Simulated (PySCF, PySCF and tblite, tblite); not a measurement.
# C6H7FO2: conformers and averaged spectra, part 3 of 4

PySCF and tblite. Atoms count from 0.

### Step 8. Single-point energy, conformer 2: B3LYP/def2-SVP in acetone

What the job is given:

```
{"job": {"xc": "B3LYP", "basis": "def2-SVP", "solvent": "acetone", "kind": "sp"}, "charge": 0, "multiplicity": 1}
C      2.296003    -0.361430     0.744992
C      1.268220    -0.623363    -0.037620
C     -0.103897    -0.020230     0.145908
F     -0.135817     0.780092     1.266362
C     -0.502005     0.766033    -1.080145
C     -0.779135     2.054608    -1.067709
C     -1.106606    -1.169105     0.318299
O     -1.284452    -2.017436    -0.513014
O     -1.746839    -1.118835     1.476167
H      2.212887     0.314172     1.579354
H      3.257992    -0.812428     0.575528
H      1.328176    -1.302978    -0.874517
H     -0.546593     0.166233    -1.976827
H     -1.056332     2.576416    -1.966762
H     -0.735622     2.632897    -0.160447
H     -2.373581    -1.855702     1.559023
```

The log of the run:

```text
coarse grid: 14120 points
cycle   1  E = -482.4203792985  dE =  1.397e+00  |g| = 1.112e+00  |ddm| = 4.337e+00
cycle   2  E = -481.9090587912  dE =  5.113e-01  |g| = 1.988e+00  |ddm| = 2.598e+00
cycle   3  E = -482.6382207701  dE = -7.292e-01  |g| = 2.874e-01  |ddm| = 1.813e+00
cycle   4  E = -482.6536386403  dE = -1.542e-02  |g| = 1.032e-01  |ddm| = 3.054e-01
cycle   5  E = -482.6554073460  dE = -1.769e-03  |g| = 2.957e-02  |ddm| = 9.214e-02
cycle   6  E = -482.6556031703  dE = -1.958e-04  |g| = 7.513e-03  |ddm| = 3.368e-02
cycle   7  E = -482.6556141775  dE = -1.101e-05  |g| = 2.876e-03  |ddm| = 8.162e-03
cycle   8  E = -482.6556161675  dE = -1.990e-06  |g| = 4.912e-04  |ddm| = 2.563e-03
final grid: 138872 points
cycle   9  E = -482.7514091637  dE = -4.579e-05  |g| = 6.546e-03  |ddm| = 3.534e-02
cycle  10  E = -482.7513987202  dE =  1.044e-05  |g| = 1.006e-02  |ddm| = 1.414e-02
cycle  11  E = -482.7514181564  dE = -1.944e-05  |g| = 1.761e-03  |ddm| = 8.995e-03
cycle  12  E = -482.7514187915  dE = -6.350e-07  |g| = 3.103e-04  |ddm| = 1.592e-03
cycle  13  E = -482.7514188066  dE = -1.510e-08  |g| = 1.204e-04  |ddm| = 3.739e-04
cycle  14  E = -482.7514188092  dE = -2.659e-09  |g| = 2.221e-05  |ddm| = 1.108e-04
cycle  15  E = -482.7514188093  dE = -9.038e-11  |g| = 9.996e-06  |ddm| = 3.205e-05
converged SCF energy = -482.7514188093
```

Run time: 20 s. Hardware: 1 thread of Arm Neoverse N1, shared host; peak memory 0.65 GiB.

Key values: HOMO -7.47 eV, LUMO -0.39 eV; dipole 0.27 D.

### Step 9. Shieldings, conformer 3: B97-2/pcSseg-1 in acetone

What the job is given:

```
{"job": {"xc": "B97-2", "basis": "pcSseg-1", "solvent": "acetone", "kind": "nmr", "pop": false}, "charge": 0, "multiplicity": 1}
C      1.651194    -0.576077     1.007028
C      1.214956    -0.875980    -0.199844
C      0.024516    -0.233070    -0.876630
F      0.067261    -0.571911    -2.219350
C     -1.276282    -0.756921    -0.309530
C     -1.801908    -0.392239     0.842656
C      0.093002     1.289623    -0.758201
O      0.079941     1.883470     0.285968
O      0.168198     1.885003    -1.939684
H      1.191747     0.190447     1.606025
H      2.499458    -1.083492     1.432382
H      1.681769    -1.637401    -0.808521
H     -1.743521    -1.492991    -0.948207
H     -2.726730    -0.819099     1.189728
H     -1.341750     0.350000     1.471014
H      0.210550     2.849583    -1.839292
```

The log of the run:

```text
coarse grid: 14120 points
cycle   1  E = -482.6050814958  dE =  1.453e+00  |g| = 1.083e+00  |ddm| = 3.630e+00
cycle   2  E = -482.1878325788  dE =  4.172e-01  |g| = 1.862e+00  |ddm| = 1.796e+00
cycle   3  E = -482.8033946586  dE = -6.156e-01  |g| = 2.743e-01  |ddm| = 1.281e+00
cycle   4  E = -482.8170545373  dE = -1.366e-02  |g| = 9.096e-02  |ddm| = 2.196e-01
cycle   5  E = -482.8183127315  dE = -1.258e-03  |g| = 2.816e-02  |ddm| = 6.271e-02
cycle   6  E = -482.8184838711  dE = -1.711e-04  |g| = 5.940e-03  |ddm| = 2.478e-02
cycle   7  E = -482.8184896171  dE = -5.746e-06  |g| = 2.850e-03  |ddm| = 5.555e-03
final grid: 138872 points
cycle   8  E = -482.8922276832  dE = -6.990e-05  |g| = 7.995e-03  |ddm| = 3.854e-02
cycle   9  E = -482.8922108326  dE =  1.685e-05  |g| = 1.199e-02  |ddm| = 1.481e-02
cycle  10  E = -482.8922390959  dE = -2.826e-05  |g| = 1.438e-03  |ddm| = 9.395e-03
cycle  11  E = -482.8922394921  dE = -3.962e-07  |g| = 4.121e-04  |ddm| = 1.140e-03
cycle  12  E = -482.8922395157  dE = -2.360e-08  |g| = 1.549e-04  |ddm| = 2.985e-04
cycle  13  E = -482.8922395205  dE = -4.810e-09  |g| = 3.999e-05  |ddm| = 1.251e-04
cycle  14  E = -482.8922395208  dE = -3.033e-10  |g| = 1.017e-05  |ddm| = 3.235e-05
converged SCF energy = -482.8922395208

GIAO shielding tensors (ppm)
atom      isotropic    diamagn.    paramagn.     s11        s22        s33       span
  0 C       63.805     256.654    -192.849    -45.832     61.258    175.988    221.820
  1 C       40.354     254.629    -214.275    -71.401     61.748    130.715    202.116
  2 C       89.071     247.075    -158.004     67.773     81.685    117.756     49.983
  3 F      360.625     474.651    -114.026    331.685    345.292    404.899     73.214
  4 C       40.288     254.604    -214.316    -71.841     61.382    131.323    203.164
  5 C       64.294     256.625    -192.331    -44.989     61.845    176.026    221.015
  6 C       10.624     252.091    -241.467    -83.182     40.759     74.294    157.476
  7 O      -46.700     405.534    -452.234   -247.849   -174.265    282.015    529.864
  8 O      126.510     389.868    -263.358    -30.542    181.174    228.899    259.441
  9 H       25.387      33.165      -7.779     22.775     23.904     29.481      6.706
 10 H       26.098      28.596      -2.498     24.166     25.123     29.004      4.838
 11 H       24.983      31.100      -6.117     23.227     23.703     28.020      4.792
 12 H       24.986      31.085      -6.098     23.223     23.713     28.023      4.799
 13 H       26.117      28.586      -2.468     24.197     25.124     29.031      4.834
 14 H       25.379      33.137      -7.759     22.833     23.854     29.450      6.617
 15 H       24.296      28.829      -4.532     19.050     20.701     33.138     14.088
```

Run time: 45 s. Hardware: 1 thread of Arm Neoverse N1, shared host; peak memory 0.94 GiB.

Key values: HOMO -7.35 eV, LUMO -0.64 eV; dipole 0.43 D.

### Step 10. Single-point energy, conformer 3: B3LYP/def2-SVP in acetone

Changed since step 9:

```diff
@@ -1,2 +1,2 @@
-{"job": {"xc": "B97-2", "basis": "pcSseg-1", "solvent": "acetone", "kind": "nmr", "pop": false}, "charge": 0, "multiplicity": 1}
+{"job": {"xc": "B3LYP", "basis": "def2-SVP", "solvent": "acetone", "kind": "sp"}, "charge": 0, "multiplicity": 1}
 C      1.651194    -0.576077     1.007028
```

The log of the run:

```text
coarse grid: 14120 points
cycle   1  E = -482.4155223014  dE =  1.398e+00  |g| = 1.109e+00  |ddm| = 4.364e+00
cycle   2  E = -481.9189106524  dE =  4.966e-01  |g| = 1.967e+00  |ddm| = 2.456e+00
cycle   3  E = -482.6300891450  dE = -7.112e-01  |g| = 3.001e-01  |ddm| = 1.692e+00
cycle   4  E = -482.6469859161  dE = -1.690e-02  |g| = 9.907e-02  |ddm| = 3.005e-01
cycle   5  E = -482.6485577593  dE = -1.572e-03  |g| = 3.171e-02  |ddm| = 8.786e-02
cycle   6  E = -482.6487869022  dE = -2.291e-04  |g| = 6.442e-03  |ddm| = 3.476e-02
cycle   7  E = -482.6487942196  dE = -7.317e-06  |g| = 2.971e-03  |ddm| = 7.479e-03
final grid: 138872 points
cycle   8  E = -482.7433712634  dE = -3.784e-05  |g| = 8.646e-03  |ddm| = 3.644e-02
cycle   9  E = -482.7433365031  dE =  3.476e-05  |g| = 1.521e-02  |ddm| = 2.165e-02
cycle  10  E = -482.7433883759  dE = -5.187e-05  |g| = 1.488e-03  |ddm| = 1.361e-02
cycle  11  E = -482.7433888729  dE = -4.969e-07  |g| = 3.492e-04  |ddm| = 1.426e-03
cycle  12  E = -482.7433888907  dE = -1.782e-08  |g| = 1.569e-04  |ddm| = 4.295e-04
cycle  13  E = -482.7433888952  dE = -4.556e-09  |g| = 4.767e-05  |ddm| = 1.461e-04
cycle  14  E = -482.7433888957  dE = -4.711e-10  |g| = 1.081e-05  |ddm| = 5.415e-05
converged SCF energy = -482.7433888957
```

Run time: 21 s. Hardware: 1 thread of Arm Neoverse N1, shared host; peak memory 0.64 GiB.

In short: HOMO -7.23 eV, LUMO -0.58 eV; dipole 0.30 D.

### Step 11. Shieldings, conformer 4: B97-2/pcSseg-1 in acetone

What the job is given:

```
{"job": {"xc": "B97-2", "basis": "pcSseg-1", "solvent": "acetone", "kind": "nmr", "pop": false}, "charge": 0, "multiplicity": 1}
C     -1.970734    -0.806628    -0.490282
C     -0.946741    -1.119450     0.279342
C      0.264393    -0.244093     0.507505
F      1.088161    -0.879705     1.415342
C      1.009336     0.025540    -0.774942
C      2.282219    -0.264758    -0.958179
C     -0.179656     1.074363     1.154999
O     -0.029487     1.354642     2.306808
O     -0.779871     1.878498     0.271902
H     -2.029581     0.130505    -1.017507
H     -2.798219    -1.482706    -0.615356
H     -0.897758    -2.056444     0.814495
H      0.400262     0.483092    -1.539247
H      2.774545    -0.059971    -1.892722
H      2.875581    -0.719426    -0.183155
H     -1.070049     2.695484     0.709587
```

The log of the run:

```text
coarse grid: 14120 points
cycle   1  E = -482.6087325363  dE =  1.443e+00  |g| = 1.083e+00  |ddm| = 3.624e+00
cycle   2  E = -482.1644548554  dE =  4.443e-01  |g| = 1.905e+00  |ddm| = 1.980e+00
cycle   3  E = -482.8069965003  dE = -6.425e-01  |g| = 2.765e-01  |ddm| = 1.461e+00
cycle   4  E = -482.8209288507  dE = -1.393e-02  |g| = 9.627e-02  |ddm| = 2.406e-01
cycle   5  E = -482.8224056562  dE = -1.477e-03  |g| = 2.683e-02  |ddm| = 6.522e-02
cycle   6  E = -482.8225617962  dE = -1.561e-04  |g| = 5.194e-03  |ddm| = 2.261e-02
cycle   7  E = -482.8225659447  dE = -4.149e-06  |g| = 2.665e-03  |ddm| = 4.856e-03
final grid: 138872 points
cycle   8  E = -482.8972427207  dE = -7.419e-05  |g| = 8.064e-03  |ddm| = 3.966e-02
cycle   9  E = -482.8972289638  dE =  1.376e-05  |g| = 1.159e-02  |ddm| = 1.479e-02
cycle  10  E = -482.8972536733  dE = -2.471e-05  |g| = 1.448e-03  |ddm| = 9.137e-03
cycle  11  E = -482.8972540778  dE = -4.045e-07  |g| = 4.526e-04  |ddm| = 1.214e-03
cycle  12  E = -482.8972541081  dE = -3.036e-08  |g| = 1.564e-04  |ddm| = 3.543e-04
cycle  13  E = -482.8972541131  dE = -4.978e-09  |g| = 3.737e-05  |ddm| = 1.321e-04
cycle  14  E = -482.8972541134  dE = -2.535e-10  |g| = 1.113e-05  |ddm| = 3.070e-05
converged SCF energy = -482.8972541134

GIAO shielding tensors (ppm)
atom      isotropic    diamagn.    paramagn.     s11        s22        s33       span
  0 C       61.536     255.764    -194.228    -51.006     62.043    173.569    224.575
  1 C       42.996     255.008    -212.012    -65.664     64.953    129.699    195.363
  2 C       86.841     243.535    -156.694     64.512     77.136    118.875     54.363
  3 F      377.818     475.191     -97.373    338.733    392.382    402.338     63.605
  4 C       43.435     258.649    -215.215    -67.419     66.363    131.361    198.780
  5 C       68.992     251.767    -182.775    -40.422     69.241    178.157    218.579
  6 C       13.384     250.618    -237.234    -83.072     52.205     71.019    154.091
  7 O      -57.533     400.058    -457.591   -268.640   -194.986    291.027    559.667
  8 O      132.023     394.861    -262.837     -6.982    172.141    230.912    237.894
  9 H       25.575      31.936      -6.361     22.253     24.686     29.785      7.531
 10 H       25.904      28.106      -2.202     23.627     25.061     29.022      5.395
 11 H       25.170      31.132      -5.962     23.300     23.861     28.349      5.049
 12 H       25.282      32.500      -7.218     23.125     23.933     28.788      5.662
 13 H       26.075      28.647      -2.572     23.527     25.044     29.652      6.125
 14 H       25.940      30.918      -4.978     22.868     24.250     30.701      7.833
 15 H       24.601      29.090      -4.489     19.795     20.694     33.313     13.518
```

Run time: 45 s. Hardware: 1 thread of Arm Neoverse N1, shared host; peak memory 1 GiB.

This run: HOMO -7.56 eV, LUMO -0.55 eV; dipole 4.14 D.

### Step 12. Single-point energy, conformer 4: B3LYP/def2-SVP in acetone

Changed since step 11:

```diff
@@ -1,2 +1,2 @@
-{"job": {"xc": "B97-2", "basis": "pcSseg-1", "solvent": "acetone", "kind": "nmr", "pop": false}, "charge": 0, "multiplicity": 1}
+{"job": {"xc": "B3LYP", "basis": "def2-SVP", "solvent": "acetone", "kind": "sp"}, "charge": 0, "multiplicity": 1}
 C     -1.970734    -0.806628    -0.490282
```

The log of the run:

```text
coarse grid: 14120 points
cycle   1  E = -482.4182740888  dE =  1.390e+00  |g| = 1.111e+00  |ddm| = 4.357e+00
cycle   2  E = -481.8797093220  dE =  5.386e-01  |g| = 2.027e+00  |ddm| = 2.799e+00
cycle   3  E = -482.6334864143  dE = -7.538e-01  |g| = 3.033e-01  |ddm| = 2.017e+00
cycle   4  E = -482.6507894351  dE = -1.730e-02  |g| = 1.063e-01  |ddm| = 3.405e-01
cycle   5  E = -482.6526660890  dE = -1.877e-03  |g| = 3.073e-02  |ddm| = 9.489e-02
cycle   6  E = -482.6528829765  dE = -2.169e-04  |g| = 5.690e-03  |ddm| = 3.228e-02
cycle   7  E = -482.6528883235  dE = -5.347e-06  |g| = 2.853e-03  |ddm| = 6.677e-03
final grid: 138872 points
cycle   8  E = -482.7481877411  dE = -4.043e-05  |g| = 8.492e-03  |ddm| = 3.839e-02
cycle   9  E = -482.7481554577  dE =  3.228e-05  |g| = 1.487e-02  |ddm| = 2.158e-02
cycle  10  E = -482.7482039898  dE = -4.853e-05  |g| = 1.746e-03  |ddm| = 1.388e-02
cycle  11  E = -482.7482046668  dE = -6.770e-07  |g| = 3.808e-04  |ddm| = 1.634e-03
cycle  12  E = -482.7482046879  dE = -2.108e-08  |g| = 1.576e-04  |ddm| = 4.310e-04
cycle  13  E = -482.7482046929  dE = -4.952e-09  |g| = 4.318e-05  |ddm| = 1.594e-04
cycle  14  E = -482.7482046933  dE = -3.905e-10  |g| = 1.065e-05  |ddm| = 5.110e-05
converged SCF energy = -482.7482046933
```

Run time: 20 s. Hardware: 1 thread of Arm Neoverse N1, shared host; peak memory 0.65 GiB.

Key values: HOMO -7.39 eV, LUMO -0.49 eV; dipole 3.87 D.

### Step 13. Shieldings, conformer 5: B97-2/pcSseg-1 in acetone

What the job is given:

```
{"job": {"xc": "B97-2", "basis": "pcSseg-1", "solvent": "acetone", "kind": "nmr", "pop": false}, "charge": 0, "multiplicity": 1}
C      2.269059    -0.780110    -0.510684
C      0.992767    -0.553292    -0.750424
C      0.008044    -0.102961     0.300949
F      0.632469     0.025647     1.521638
C     -0.638046     1.200484    -0.100889
C     -0.591198     2.297760     0.628211
C     -1.081599    -1.172707     0.452857
O     -1.326085    -1.771708     1.456889
O     -1.738471    -1.357255    -0.698311
H      2.689050    -0.656033     0.472796
H      2.937735    -1.095389    -1.292422
H      0.553154    -0.675646    -1.729127
H     -1.149580     1.153851    -1.050715
H     -1.062038     3.208020     0.300505
H     -0.079160     2.324412     1.574803
H     -2.423700    -2.036131    -0.587485
```

The log of the run:

```text
coarse grid: 14120 points
cycle   1  E = -482.6114903179  dE =  1.443e+00  |g| = 1.084e+00  |ddm| = 3.618e+00
cycle   2  E = -482.1556612247  dE =  4.558e-01  |g| = 1.921e+00  |ddm| = 1.982e+00
cycle   3  E = -482.8104796797  dE = -6.548e-01  |g| = 2.776e-01  |ddm| = 1.460e+00
cycle   4  E = -482.8245223607  dE = -1.404e-02  |g| = 9.810e-02  |ddm| = 2.434e-01
cycle   5  E = -482.8260875006  dE = -1.565e-03  |g| = 2.571e-02  |ddm| = 6.617e-02
cycle   6  E = -482.8262317656  dE = -1.443e-04  |g| = 5.151e-03  |ddm| = 2.182e-02
cycle   7  E = -482.8262358171  dE = -4.051e-06  |g| = 2.627e-03  |ddm| = 4.777e-03
final grid: 138872 points
cycle   8  E = -482.9009738230  dE = -6.974e-05  |g| = 8.888e-03  |ddm| = 3.238e-02
cycle   9  E = -482.9009578705  dE =  1.595e-05  |g| = 1.268e-02  |ddm| = 1.621e-02
cycle  10  E = -482.9009869788  dE = -2.911e-05  |g| = 1.381e-03  |ddm| = 9.903e-03
cycle  11  E = -482.9009873618  dE = -3.830e-07  |g| = 4.519e-04  |ddm| = 1.219e-03
cycle  12  E = -482.9009873945  dE = -3.263e-08  |g| = 1.596e-04  |ddm| = 3.541e-04
cycle  13  E = -482.9009873993  dE = -4.888e-09  |g| = 4.152e-05  |ddm| = 1.336e-04
cycle  14  E = -482.9009873996  dE = -2.990e-10  |g| = 1.198e-05  |ddm| = 3.313e-05
converged SCF energy = -482.9009873996

GIAO shielding tensors (ppm)
atom      isotropic    diamagn.    paramagn.     s11        s22        s33       span
  0 C       67.786     252.185    -184.399    -42.670     67.567    178.462    221.132
  1 C       46.383     259.290    -212.907    -65.953     66.187    138.916    204.869
  2 C       85.556     239.569    -154.013     66.249     75.475    114.943     48.694
  3 F      390.508     476.140     -85.631    365.783    383.659    422.082     56.299
  4 C       46.395     259.285    -212.890    -65.936     66.210    138.911    204.848
  5 C       67.770     252.188    -184.419    -42.708     67.548    178.469    221.176
  6 C       13.742     251.908    -238.167    -81.479     51.895     70.809    152.288
  7 O      -57.458     400.430    -457.888   -267.862   -195.369    290.857    558.719
  8 O      130.154     394.379    -264.225    -18.900    173.677    235.685    254.585
  9 H       25.865      31.338      -5.473     22.696     24.213     30.685      7.989
 10 H       26.030      28.409      -2.378     23.535     24.969     29.588      6.053
 11 H       25.256      31.733      -6.477     23.595     23.754     28.420      4.825
 12 H       25.258      31.732      -6.475     23.597     23.753     28.423      4.826
 13 H       26.029      28.406      -2.378     23.534     24.968     29.585      6.051
 14 H       25.865      31.340      -5.474     22.695     24.214     30.687      7.992
 15 H       24.507      28.624      -4.117     19.413     20.771     33.337     13.924
```

Run time: 44 s. Hardware: 1 thread of Arm Neoverse N1, shared host; peak memory 0.91 GiB.

This run: HOMO -7.59 eV, LUMO -0.48 eV; dipole 3.86 D.

(Part 3 of 4 ends here.)
